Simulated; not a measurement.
# HfPdSe2: a trial structure relaxed, part 3 of 3

The task: take a trial cell of HfPdSe2 to zero force and stress.

DFT PBE, scalar-relativistic, plane waves, PAW. The steps go on from the part before.

## Step 6: Full relaxation

The end of the coarse run is made exact in the group found at a tolerance of 0.06 Å and reduced to its primitive cell.

Contents of input.yaml:

```yaml
crystal:
  lattice:
    - [3.7634515518, 0.0, 0.0]
    - [0.0, 3.7634515518, 0.0]
    - [0.0, 0.0, 5.8521812992]
  atoms:
    - { symbol: Hf, position: [0.0, 0.0, 0.5] }
    - { symbol: Pd, position: [0.0, 0.0, 0.0] }
    - { symbol: Se, position: [0.5, 0.5, 0.5] }
    - { symbol: Se, position: [0.5, 0.5, 0.0] }
basis:
  ecutwfc: 420
kpoints:
  mp_grid: { grid: [12, 12, 8] }
hamiltonian:
  xc: pbe
scf:
  occupations: { method: gaussian, width: 0.1 }
output:
  forces: true
  stress: true
  eigenvalues: true
relax:
  adjacent_minimum: "off"
  f_tol: 0.01
  max_steps: 80
  cell: { stress_tol: 0.05 }
```

On the command line:

```console
dft run input.yaml --threads 1 --pin off --max-ram 2560MiB --backend cpu --events-out ev --progress --plain --runs-dir out
```

Standard output:

```text
Warning: RAYON_NUM_THREADS=1 ignored (pool sized by the plan → 1); use --threads N
Engine: dft, x86_64-unknown-linux-gnu
Pseudopotentials: kind: paw
Pseudopotential: Hf, paw, valence charge 26, recommended cutoff 420 eV (normal), Hf.paw
Pseudopotential: Pd, paw, valence charge 18, recommended cutoff 420 eV (normal), Pd.paw
Pseudopotential: Se, paw, valence charge 16, recommended cutoff 420 eV (normal), Se.paw
Functional definition: PBE
  parameter kappa = 0.804
  parameter beta = 0.06672455060314922
  exchange = pbe_x(kappa = kappa, mu = beta*pi^2/3)
  correlation = pbe_c(beta = beta)
Crystal: 4 atoms, lattice volume = 82.888 Å³
Basis set: ecut = 420 eV, 1611 PW (Γ), exchange–correlation on 54×54×80 points (8 copies of the dense FFT grid, shifted against one another)
Bands: 46, of which v1, the nominal top of the filled ones, is band 38 counted from 1 (37 counted from 0)
Symmetry: 16 space group operations
Space group: P4/mmm (ITA 123), of the structure as read, at distance tolerance 4.4e-5 Å
k-points: 140 of 1152
Non-local potential: Hf, projectors of the file, l = 0: 3, l = 1: 2, l = 2: 2, l = 3: 3
Non-local potential: Pd, projectors of the file, l = 0: 2, l = 1: 2, l = 2: 2, l = 3: 1
Non-local potential: Se, projectors of the file, l = 0: 2, l = 1: 2, l = 2: 3, l = 3: 1
PAW form: soft (Blöchl's): semilocal exchange-correlation on the pseudo side does not see the compensation charge
PAW one-centre angular grid: Hf, 590 points (default); XC on 64 Gauss nodes
PAW one-centre angular grid: Pd, 590 points (default); XC on 64 Gauss nodes
PAW one-centre angular grid: Se, 590 points (default); XC on 64 Gauss nodes
Initial density: superposition of atomic densities (neutral atoms: chi_scale 0, normalization atom), corrected by the library's trained network
Initial wavefunctions: pseudopotential atomic-orbital guess
Functional: x = pbe(κ = 0.804, μ = 0.2195149727645171), c = pbe(β = 0.06672455060314922)
SCF iter   1: F=—  HF=-33633.475963 eV  |F-HF|=—  |Δ(HF+E_count)|=         —  Δρ=6.32e-3  dr2=3.34e-2  ethr=1.77e-3  ⟨swp⟩=5.8  Hψ=22117  notcnv=0  defer=1
preconditioner: auto → Kerker (q_TF=auto, 2.689 Å⁻¹)  [metal: Δε(μ)=0.007 eV  Ē_g=10.806 eV  σ=0.100 eV  W_gap=0.04  n_scr=28 (ndim 8)  ℏωp=25.8 eV  f_vac=0.002  D(μ)=2.85/eV (n_scr^D=20)]
SCF iter   2: F=—  HF=-33633.472071 eV  |F-HF|=—  |Δ(HF+E_count)|=   3.89e-3  Δρ=3.69e-3  dr2=1.49e-2  ethr=4.40e-5  ⟨swp⟩=1.6  Hψ=7800  notcnv=0  defer=2
SCF iter   3: F=—  HF=-33633.468810 eV  |F-HF|=—  |Δ(HF+E_count)|=   3.26e-3  Δρ=7.39e-4  dr2=1.46e-3  ethr=1.97e-5  ⟨swp⟩=2.0  Hψ=9490  notcnv=0  defer=2
SCF iter   4: F=—  HF=-33633.468569 eV  |F-HF|=—  |Δ(HF+E_count)|=   2.41e-4  Δρ=3.13e-4  dr2=3.52e-4  ethr=1.92e-6  ⟨swp⟩=2.2  Hψ=10283  notcnv=0  defer=2
SCF iter   5: F=—  HF=-33633.468473 eV  |F-HF|=—  |Δ(HF+E_count)|=   9.56e-5  Δρ=1.29e-4  dr2=3.38e-5  ethr=4.64e-7  ⟨swp⟩=2.0  Hψ=10757  notcnv=0  defer=2
SCF iter   6: F=—  HF=-33633.468482 eV  |F-HF|=—  |Δ(HF+E_count)|=   8.56e-6  Δρ=6.30e-5  dr2=5.73e-6  ethr=4.45e-8  ⟨swp⟩=2.0  Hψ=11340  notcnv=0  defer=2
SCF iter   7: F=—  HF=-33633.468480 eV  |F-HF|=—  |Δ(HF+E_count)|=   1.51e-6  Δρ=2.64e-5  dr2=1.29e-6  ethr=7.54e-9  ⟨swp⟩=2.0  Hψ=11259  notcnv=0  defer=2
SCF iter   8: F=—  HF=-33633.468479 eV  |F-HF|=—  |Δ(HF+E_count)|=   8.44e-7  Δρ=1.32e-5  dr2=1.37e-7  ethr=1.70e-9  ⟨swp⟩=2.0  Hψ=11383  notcnv=0  defer=2
SCF iter   9: F=-33633.468480 eV  HF=-33633.468480 eV  |F-HF|=1.10e-8  |Δ(HF+E_count)|=   3.20e-8  Δρ=4.61e-6  dr2=2.24e-8  ethr=1.32e-10  ⟨swp⟩=7.9  Hψ=25649  notcnv=0
SCF 1 converged in 9 iterations: F = -33633.468480 eV  dr2 = 2.24e-8
relax step   1: F+E_penalty+E_count = -33633.46847951 eV  Δ(F+E_penalty+E_count) = +0.000e0 eV  max|allowed force component| = 5.423e-31 eV/Å  Δτ_max = 0.0000 Å  P = -0.482 GPa  Ω = 82.888 Å³  (9 SCF iters, dr2 threshold 1.00e-7 eV, accepted)
Crystal: 4 atoms, lattice volume = 81.423 Å³
Basis set: ecut = 420 eV, 1563 PW (Γ), exchange–correlation on 54×54×80 points (8 copies of the dense FFT grid, shifted against one another)
Initial density: handed on by an earlier stage of this run
Initial wavefunctions: those handed on with the density
iter 1 solved again at ethr=6.79e-5 eV; its pass at ethr=3.10e-3 eV (dr2=5.16e-2 eV) is discarded
SCF iter   1: F=—  HF=-33633.480749 eV  |F-HF|=—  |Δ(HF+E_count)|=         —  Δρ=4.72e-3  dr2=5.17e-2  ethr=6.79e-5  ⟨swp⟩=1.0  Hψ=30691  notcnv=0
preconditioner: auto → Kerker (q_TF=auto, 2.697 Å⁻¹)  [metal: Δε(μ)=0.012 eV  Ē_g=10.861 eV  σ=0.100 eV  W_gap=0.07  n_scr=28 (ndim 8)  ℏωp=26.0 eV  f_vac=0.000  D(μ)=2.58/eV (n_scr^D=20)]
SCF iter   2: F=—  HF=-33633.475925 eV  |F-HF|=—  |Δ(HF+E_count)|=   4.82e-3  Δρ=2.57e-3  dr2=1.81e-2  ethr=6.79e-5  ⟨swp⟩=1.0  Hψ=6440  notcnv=0
SCF iter   3: F=—  HF=-33633.473407 eV  |F-HF|=—  |Δ(HF+E_count)|=   2.52e-3  Δρ=6.35e-4  dr2=1.36e-3  ethr=2.38e-5  ⟨swp⟩=1.5  Hψ=6652  notcnv=0
SCF iter   4: F=—  HF=-33633.473034 eV  |F-HF|=—  |Δ(HF+E_count)|=   3.73e-4  Δρ=3.81e-4  dr2=2.61e-4  ethr=1.79e-6  ⟨swp⟩=2.0  Hψ=11304  notcnv=0
SCF iter   5: F=—  HF=-33633.473011 eV  |F-HF|=—  |Δ(HF+E_count)|=   2.26e-5  Δρ=1.70e-4  dr2=6.46e-5  ethr=3.44e-7  ⟨swp⟩=2.0  Hψ=7970  notcnv=0
SCF iter   6: F=—  HF=-33633.472995 eV  |F-HF|=—  |Δ(HF+E_count)|=   1.63e-5  Δρ=6.14e-5  dr2=1.12e-5  ethr=8.50e-8  ⟨swp⟩=2.2  Hψ=9605  notcnv=0
SCF iter   7: F=—  HF=-33633.472992 eV  |F-HF|=—  |Δ(HF+E_count)|=   2.65e-6  Δρ=3.65e-5  dr2=3.04e-6  ethr=1.47e-8  ⟨swp⟩=2.0  Hψ=8824  notcnv=0
SCF iter   8: F=-33633.472992 eV  HF=-33633.472992 eV  |F-HF|=1.03e-7  |Δ(HF+E_count)|=   4.92e-7  Δρ=1.07e-5  dr2=1.07e-7  ethr=5.26e-10  ⟨swp⟩=3.2  Hψ=29184  notcnv=0
the search or the solves at the SCF's close seem to have found levels that the self-consistency loop had missed (the run counts 2). By its estimate they hold under 1e-12 electrons; where the run keeps them, the occupations were computed again with them
SCF 2 converged in 8 iterations: F = -33633.472992 eV  dr2 = 1.07e-7
relax step   2: F+E_penalty+E_count = -33633.47299151 eV  Δ(F+E_penalty+E_count) = -4.512e-3 eV  max|allowed force component| = 1.430e-30 eV/Å  Δτ_max = 0.0000 Å  P = +0.913 GPa  Ω = 81.423 Å³  energy of the carried Pulay correction = +2.750e-4 eV  (8 SCF iters, dr2 threshold 4.00e-7 eV, accepted)
Crystal: 4 atoms, lattice volume = 81.952 Å³
Basis set: ecut = 420 eV, 1595 PW (Γ), exchange–correlation on 54×54×80 points (8 copies of the dense FFT grid, shifted against one another)
iter 1 solved again at ethr=1.23e-5 eV; its pass at ethr=3.10e-3 eV (dr2=9.32e-3 eV) is discarded
SCF iter   1: F=—  HF=-33633.476287 eV  |F-HF|=—  |Δ(HF+E_count)|=         —  Δρ=1.89e-3  dr2=9.51e-3  ethr=1.23e-5  ⟨swp⟩=1.0  Hψ=20727  notcnv=0
preconditioner: auto → Kerker (q_TF=auto, 2.694 Å⁻¹)  [metal: Δε(μ)=0.025 eV  Ē_g=10.829 eV  σ=0.100 eV  W_gap=0.14  n_scr=28 (ndim 8)  ℏωp=25.9 eV  f_vac=0.000  D(μ)=2.30/eV (n_scr^D=16)]
SCF iter   2: F=—  HF=-33633.475515 eV  |F-HF|=—  |Δ(HF+E_count)|=   7.73e-4  Δρ=9.66e-4  dr2=3.35e-3  ethr=1.23e-5  ⟨swp⟩=1.0  Hψ=6440  notcnv=0
SCF iter   3: F=—  HF=-33633.475136 eV  |F-HF|=—  |Δ(HF+E_count)|=   3.79e-4  Δρ=3.33e-4  dr2=4.16e-4  ethr=4.41e-6  ⟨swp⟩=2.0  Hψ=7735  notcnv=0
SCF iter   4: F=—  HF=-33633.475006 eV  |F-HF|=—  |Δ(HF+E_count)|=   1.30e-4  Δρ=1.91e-4  dr2=1.09e-4  ethr=5.47e-7  ⟨swp⟩=2.0  Hψ=11119  notcnv=0
SCF iter   5: F=—  HF=-33633.475017 eV  |F-HF|=—  |Δ(HF+E_count)|=   1.05e-5  Δρ=8.01e-5  dr2=1.55e-5  ethr=1.43e-7  ⟨swp⟩=2.0  Hψ=8752  notcnv=0
SCF iter   6: F=—  HF=-33633.475012 eV  |F-HF|=—  |Δ(HF+E_count)|=   4.10e-6  Δρ=3.37e-5  dr2=2.29e-6  ethr=2.04e-8  ⟨swp⟩=2.0  Hψ=10911  notcnv=0
SCF iter   7: F=-33633.475011 eV  HF=-33633.475011 eV  |F-HF|=1.04e-7  |Δ(HF+E_count)|=   1.09e-6  Δρ=1.87e-5  dr2=3.77e-7  ethr=5.26e-10  ⟨swp⟩=3.2  Hψ=28776  notcnv=0
SCF 3 converged in 7 iterations: F = -33633.475011 eV  dr2 = 3.77e-7
relax step   3: F+E_penalty+E_count = -33633.47501123 eV  Δ(F+E_penalty+E_count) = -2.020e-3 eV  max|allowed force component| = 3.747e-30 eV/Å  Δτ_max = 0.0000 Å  P = +0.249 GPa  Ω = 81.952 Å³  energy of the carried Pulay correction = +1.701e-4 eV  (7 SCF iters, dr2 threshold 4.00e-7 eV, accepted)
Crystal: 4 atoms, lattice volume = 82.097 Å³
Basis set: ecut = 420 eV, 1579 PW (Γ), exchange–correlation on 54×54×80 points (8 copies of the dense FFT grid, shifted against one another)
iter 1 solved again at ethr=1.92e-6 eV; its pass at ethr=3.10e-3 eV (dr2=1.46e-3 eV) is discarded
SCF iter   1: F=—  HF=-33633.475547 eV  |F-HF|=—  |Δ(HF+E_count)|=         —  Δρ=8.27e-4  dr2=1.42e-3  ethr=1.92e-6  ⟨swp⟩=2.0  Hψ=26247  notcnv=0
preconditioner: auto → Kerker (q_TF=auto, 2.693 Å⁻¹)  [metal: Δε(μ)=0.018 eV  Ē_g=10.818 eV  σ=0.100 eV  W_gap=0.10  n_scr=28 (ndim 8)  ℏωp=25.9 eV  f_vac=0.000  D(μ)=2.29/eV (n_scr^D=16)]
SCF iter   2: F=—  HF=-33633.475433 eV  |F-HF|=—  |Δ(HF+E_count)|=   1.15e-4  Δρ=4.08e-4  dr2=5.22e-4  ethr=1.87e-6  ⟨swp⟩=1.0  Hψ=6440  notcnv=0
SCF iter   3: F=—  HF=-33633.475355 eV  |F-HF|=—  |Δ(HF+E_count)|=   7.74e-5  Δρ=1.38e-4  dr2=8.05e-5  ethr=6.87e-7  ⟨swp⟩=1.0  Hψ=6442  notcnv=0
SCF iter   4: F=—  HF=-33633.475384 eV  |F-HF|=—  |Δ(HF+E_count)|=   2.92e-5  Δρ=8.19e-5  dr2=1.03e-5  ethr=1.06e-7  ⟨swp⟩=2.0  Hψ=11170  notcnv=0
SCF iter   5: F=—  HF=-33633.475378 eV  |F-HF|=—  |Δ(HF+E_count)|=   6.66e-6  Δρ=4.14e-5  dr2=2.40e-6  ethr=1.36e-8  ⟨swp⟩=2.0  Hψ=11294  notcnv=0
SCF iter   6: F=-33633.475377 eV  HF=-33633.475377 eV  |F-HF|=1.64e-7  |Δ(HF+E_count)|=   6.98e-7  Δρ=1.71e-5  dr2=3.06e-7  ethr=4.99e-10  ⟨swp⟩=3.5  Hψ=28163  notcnv=0
the search or the solves at the SCF's close seem to have found levels that the self-consistency loop had missed (the run counts 1). By its estimate they hold under 1e-12 electrons; where the run keeps them, the occupations were computed again with them
SCF 4 converged in 6 iterations: F = -33633.475377 eV  dr2 = 3.06e-7
relax step   4: F+E_penalty+E_count = -33633.47537688 eV  Δ(F+E_penalty+E_count) = -3.657e-4 eV  max|allowed force component| = 2.662e-29 eV/Å  Δτ_max = 0.0000 Å  P = +0.012 GPa  Ω = 82.097 Å³  energy of the carried Pulay correction = +1.390e-4 eV  (6 SCF iters, dr2 threshold 3.79e-7 eV, accepted)
Initial wavefunctions: pseudopotential atomic-orbital guess (no wavefunctions were taken with the density)
iter 1 solved again at ethr=7.41e-8 eV; its pass at ethr=3.10e-3 eV (dr2=5.63e-5 eV) is discarded
SCF iter   1: F=—  HF=-33633.475075 eV  |F-HF|=—  |Δ(HF+E_count)|=         —  Δρ=1.33e-4  dr2=7.28e-7  ethr=7.41e-8  ⟨swp⟩=3.0  Hψ=37116  notcnv=0
preconditioner: auto → Kerker (q_TF=auto, 2.693 Å⁻¹)  [metal: Δε(μ)=0.005 eV  Ē_g=10.816 eV  σ=0.100 eV  W_gap=0.03  n_scr=28 (ndim 8)  ℏωp=25.9 eV  f_vac=0.000  D(μ)=2.33/eV (n_scr^D=16)]
SCF iter   2: F=—  HF=-33633.475188 eV  |F-HF|=—  |Δ(HF+E_count)|=   1.14e-4  Δρ=6.80e-5  dr2=2.58e-7  ethr=9.58e-10  ⟨swp⟩=2.0  Hψ=11146  notcnv=0
SCF iter   3: F=—  HF=-33633.475213 eV  |F-HF|=—  |Δ(HF+E_count)|=   2.53e-5  Δρ=1.30e-5  dr2=6.07e-8  ethr=3.40e-10  ⟨swp⟩=2.0  Hψ=7792  notcnv=0
SCF iter   4: F=—  HF=-33633.475214 eV  |F-HF|=—  |Δ(HF+E_count)|=   6.96e-7  Δρ=5.16e-6  dr2=2.73e-8  ethr=7.99e-11  ⟨swp⟩=2.0  Hψ=10967  notcnv=0
SCF iter   5: F=—  HF=-33633.475214 eV  |F-HF|=—  |Δ(HF+E_count)|=   4.89e-8  Δρ=2.82e-6  dr2=7.42e-9  ethr=3.59e-11  ⟨swp⟩=1.1  Hψ=6582  notcnv=0
SCF iter   6: F=—  HF=-33633.475214 eV  |F-HF|=—  |Δ(HF+E_count)|=   3.33e-8  Δρ=5.10e-7  dr2=7.08e-10  ethr=9.76e-12  ⟨swp⟩=2.0  Hψ=10288  notcnv=0
SCF iter   7: F=—  HF=-33633.475214 eV  |F-HF|=—  |Δ(HF+E_count)|=  3.20e-10  Δρ=2.68e-7  dr2=1.13e-10  ethr=1.00e-12  ⟨swp⟩=2.0  Hψ=10349  notcnv=0
SCF iter   8: F=-33633.475214 eV  HF=-33633.475214 eV  |F-HF|=0.00e0  |Δ(HF+E_count)|=  4.37e-11  Δρ=8.70e-8  dr2=8.86e-12  ethr=1.00e-12  ⟨swp⟩=4.0  Hψ=22623  notcnv=0
SCF 5 converged in 8 iterations: F = -33633.475214 eV  dr2 = 8.86e-12
relax step   5: F+E_penalty+E_count = -33633.47521424 eV  Δ(F+E_penalty+E_count) = +1.626e-4 eV  max|allowed force component| = 1.627e-29 eV/Å  Δτ_max = 0.0000 Å  P = +0.013 GPa  Ω = 82.097 Å³  stress off target by 4.05e-2 GPa  SCF on the basis re-selected at this cell (its energy is not comparable with the rows above)  (8 SCF iters)
basis re-selected at this cell: Δ(F+E_penalty+E_count) = +1.626e-4 eV, ΔP = +0.001 GPa vs the last step (what re-selecting the basis moved, of the pressure what is left beyond the Pulay correction that the steps carried, after the strain that the cell walked since its last selection, with what the two solves' SCF thresholds leave and, on support functions, any second-order correction that the steps lacked; it is no measure of the basis error at this ecutwfc). This SCF's stress stands 4.05e-2 GPa from its target on what of the cell is left free (relax.cell.stress_tol is 5.00e-2 GPa) and its largest allowed force component is 1.63e-29 eV/Å (relax.f_tol is 1.00e-2 eV/Å): within both
SCF converged after 8 iterations
Free energy (F): -33633.475214 eV
Harris-Foulkes:  -33633.475214 eV  (|F-HF|=0.00e0)
Internal energy: -33633.463579 eV  (E = F + TS)
E sigma→0 (E₀):  -33633.469397 eV
Entropy (-TS):   -0.011635 eV (-2.909 meV/atom)
Fermi energy:    15.140290 eV
--- Per-component energies (eV) ---
  E_band       = -940.059990
  E_kinetic    = 1173.683418
  E_local      = -12074.472624  (includes V_loc(G=0)·N_el)
  E_nonlocal   = -2217.040075
  E_hartree    = 5659.840644
  E_xc         = -676.396167
  E_vxc        = -673.385005  (∫ρ·V_xc dr)
  E_paw        = -14500.698811  (= ΣΔE_a)
  E_vpaw       = 1531.473884  (= ΣTr[D̂ρ^β])
  E_aug_tail   = -0.000915  (compensation charges beyond the density's cutoff)
  E_ewald      = -10998.379047
  E_smearing   = -0.011635  (= −TS)
  E_closure    = 0.000000  (closes the sum)
  Σ components = -33633.475214   (vs F -33633.475214, Δ=0.00e0)
--- Forces (eV/Å), atoms counted from 1 ---
  atom   1  Hf    -0.00000000     0.00000000     0.00000000
  atom   2  Pd     0.00000000     0.00000000     0.00000000
  atom   3  Se     0.00000000     0.00000000     0.00000000
  atom   4  Se     0.00000000     0.00000000     0.00000000
  max |Σ_I F_I| component: 2.13e-29 eV/Å
--- Stress (GPa, compression-positive) ---
       -0.001313       0.000000      -0.000000
        0.000000      -0.001313       0.000000
       -0.000000       0.000000       0.040547
  P = ⅓ Tr σ = 0.0126 GPa (0.126 kbar)
--- Band table (eV; the first three rows and the last of 140) ---
  k-point 0: bands = ["-69.4497", "-48.3622", "-35.3260", "-35.1274", "-35.1274", "-34.0048", "-33.9838", "-33.9838", "-33.9499", "-33.9316", "-33.3608", "-33.3501", "-33.3501", "-33.3271", "-33.3256", "-17.0425", "-17.0425", "-16.9038", "-0.5410", "1.6573", "1.6581", "1.6581", "1.6636", "1.6744", "1.6847", "1.6847", "1.7532", "8.5756", "10.9818", "11.5420", "11.5420", "11.6131", "12.1269", "12.1269", "12.2279", "13.0361", "13.4833", "13.4833", "14.7055", "15.3719", "16.4764", "16.5684", "16.5684", "16.8830", "19.3298", "21.5812"]
  k-point 1: bands = ["-69.4497", "-48.3623", "-35.3259", "-35.1274", "-35.1274", "-34.0048", "-33.9838", "-33.9838", "-33.9499", "-33.9316", "-33.3608", "-33.3501", "-33.3501", "-33.3271", "-33.3256", "-17.0425", "-17.0425", "-16.9048", "-0.5009", "1.6519", "1.6573", "1.6581", "1.6581", "1.6636", "1.6802", "1.6846", "1.6846", "8.7960", "11.0705", "11.5569", "11.5569", "11.6285", "12.1652", "12.1652", "12.2293", "13.0126", "13.4136", "13.4136", "14.6998", "15.3686", "15.9487", "16.5503", "16.5503", "16.9485", "18.6333", "22.4088"]
  k-point 2: bands = ["-69.4497", "-48.3623", "-35.3256", "-35.1274", "-35.1274", "-34.0048", "-33.9838", "-33.9838", "-33.9499", "-33.9316", "-33.3609", "-33.3501", "-33.3501", "-33.3271", "-33.3256", "-17.0425", "-17.0425", "-16.9073", "-0.3914", "1.4215", "1.6573", "1.6580", "1.6580", "1.6636", "1.6750", "1.6845", "1.6845", "9.4033", "11.2990", "11.5935", "11.5935", "11.6678", "12.2328", "12.2776", "12.2776", "12.9538", "13.2276", "13.2276", "14.4337", "15.1793", "15.3605", "16.5029", "16.5029", "16.9182", "17.5216", "22.5320"]
  k-point 139: bands = ["-69.4494", "-48.3588", "-35.3246", "-35.1318", "-35.1318", "-34.0045", "-33.9839", "-33.9839", "-33.9494", "-33.9305", "-33.3607", "-33.3503", "-33.3503", "-33.3273", "-33.3246", "-17.1148", "-17.1148", "-16.8977", "0.4809", "1.6137", "1.6626", "1.6626", "1.6707", "1.6786", "1.6821", "1.6821", "1.7698", "9.7437", "9.7437", "10.4942", "10.4942", "12.1203", "12.1373", "12.2985", "12.2985", "12.9657", "12.9873", "13.4900", "14.5901", "15.3114", "15.3114", "15.3933", "16.3682", "17.6908", "18.0977", "22.5477"]
--- Relaxed structure (4 steps of the walk, 4 accepted, 1 SCFs on fresh bases) ---
  F+E_penalty+E_count = -33633.47521424 eV   max|allowed force component| = 1.627e-29 eV/Å   (the final SCF, on the basis selected at the relaxed cell)
  cell:  # Å, volume = 82.0966 Å³
    - [3.7791162409554526, -1.8701762062158336e-34, 0.0]
    - [-1.8701762062158336e-34, 3.7791162409554526, 0.0]
    - [0.0, 0.0, 5.7483698815496105]
  atoms:
    - { symbol: Hf, position: [1.8740685266854044e-37, 2.498758035580539e-38, 0.5] }
    - { symbol: Pd, position: [6.871584597846483e-37, -7.496274106741618e-38, 0.0] }
    - { symbol: Se, position: [0.49999999999999994, 0.49999999999999994, 0.5] }
    - { symbol: Se, position: [0.49999999999999994, 0.49999999999999994, 0.0] }
```

Wall time 2.8 min (1 thread of Intel Xeon at 2.70GHz, shared host); peak memory 0.69 GiB.

Step by step:

```
step  energy from step 1 (eV/cell)  largest force component (eV/Å)  pressure (GPa)  volume (Å³)
   1                        0.0000                          0.0000           -0.48        82.89
   2                       -0.0045                          0.0000            0.91        81.42
   3                       -0.0065                          0.0000            0.25        81.95
   4                       -0.0069                          0.0000            0.01        82.10
   5                       -0.0067                          0.0000            0.01        82.10
```

Step 1 is the start. Step 5 repeats the geometry before it on a plane-wave basis chosen anew for that cell, so its energy need not be comparable with the rows above.

|  | before | after | change |
| --- | --- | --- | --- |
| a (Å) | 3.763 | 3.779 | +0.4 % |
| b (Å) | 3.763 | 3.779 | +0.4 % |
| c (Å) | 5.852 | 5.748 | -1.8 % |
| volume (Å³/atom) | 20.72 | 20.52 | -1.0 % |
| shortest distance (Å) | 2.661 | 2.672 | +0.4 % |
| space group (0.01 Å) | P4/mmm | P4/mmm | same |

Forces and stress were held to the start's 16 operations: a distortion of lower symmetry was not tested.

## Step 7: Summary of results

This closing draws on all 3 parts. Changes of volume or cell count from the first structure of part 1.

```
                              quantity                                                                      value
symmetry at the end (tolerance 0.05 Å)                                               space group P4/mmm (No. 123)
                     conventional cell  a = 3.779 Å, b = 3.779 Å, c = 5.748 Å, α = 90.00°, β = 90.00°, γ = 90.00°
                                volume                                                              20.52 Å³/atom
              energy over the elements                                                              -0.27 eV/atom
                       gap on the mesh                                                               none (metal)
```

The space group P4/mmm (No. 123) is kept, and the volume per atom shrinks by 18.0 % from the first guess. It lies below the elements, which doesn't yet make it stable: competing phases were not computed in this session. No finished test with a distortion of lower symmetry is shown, so the end may be a saddle point. Spin-orbit coupling is left out for Hf. Other magnetic orders were not searched.
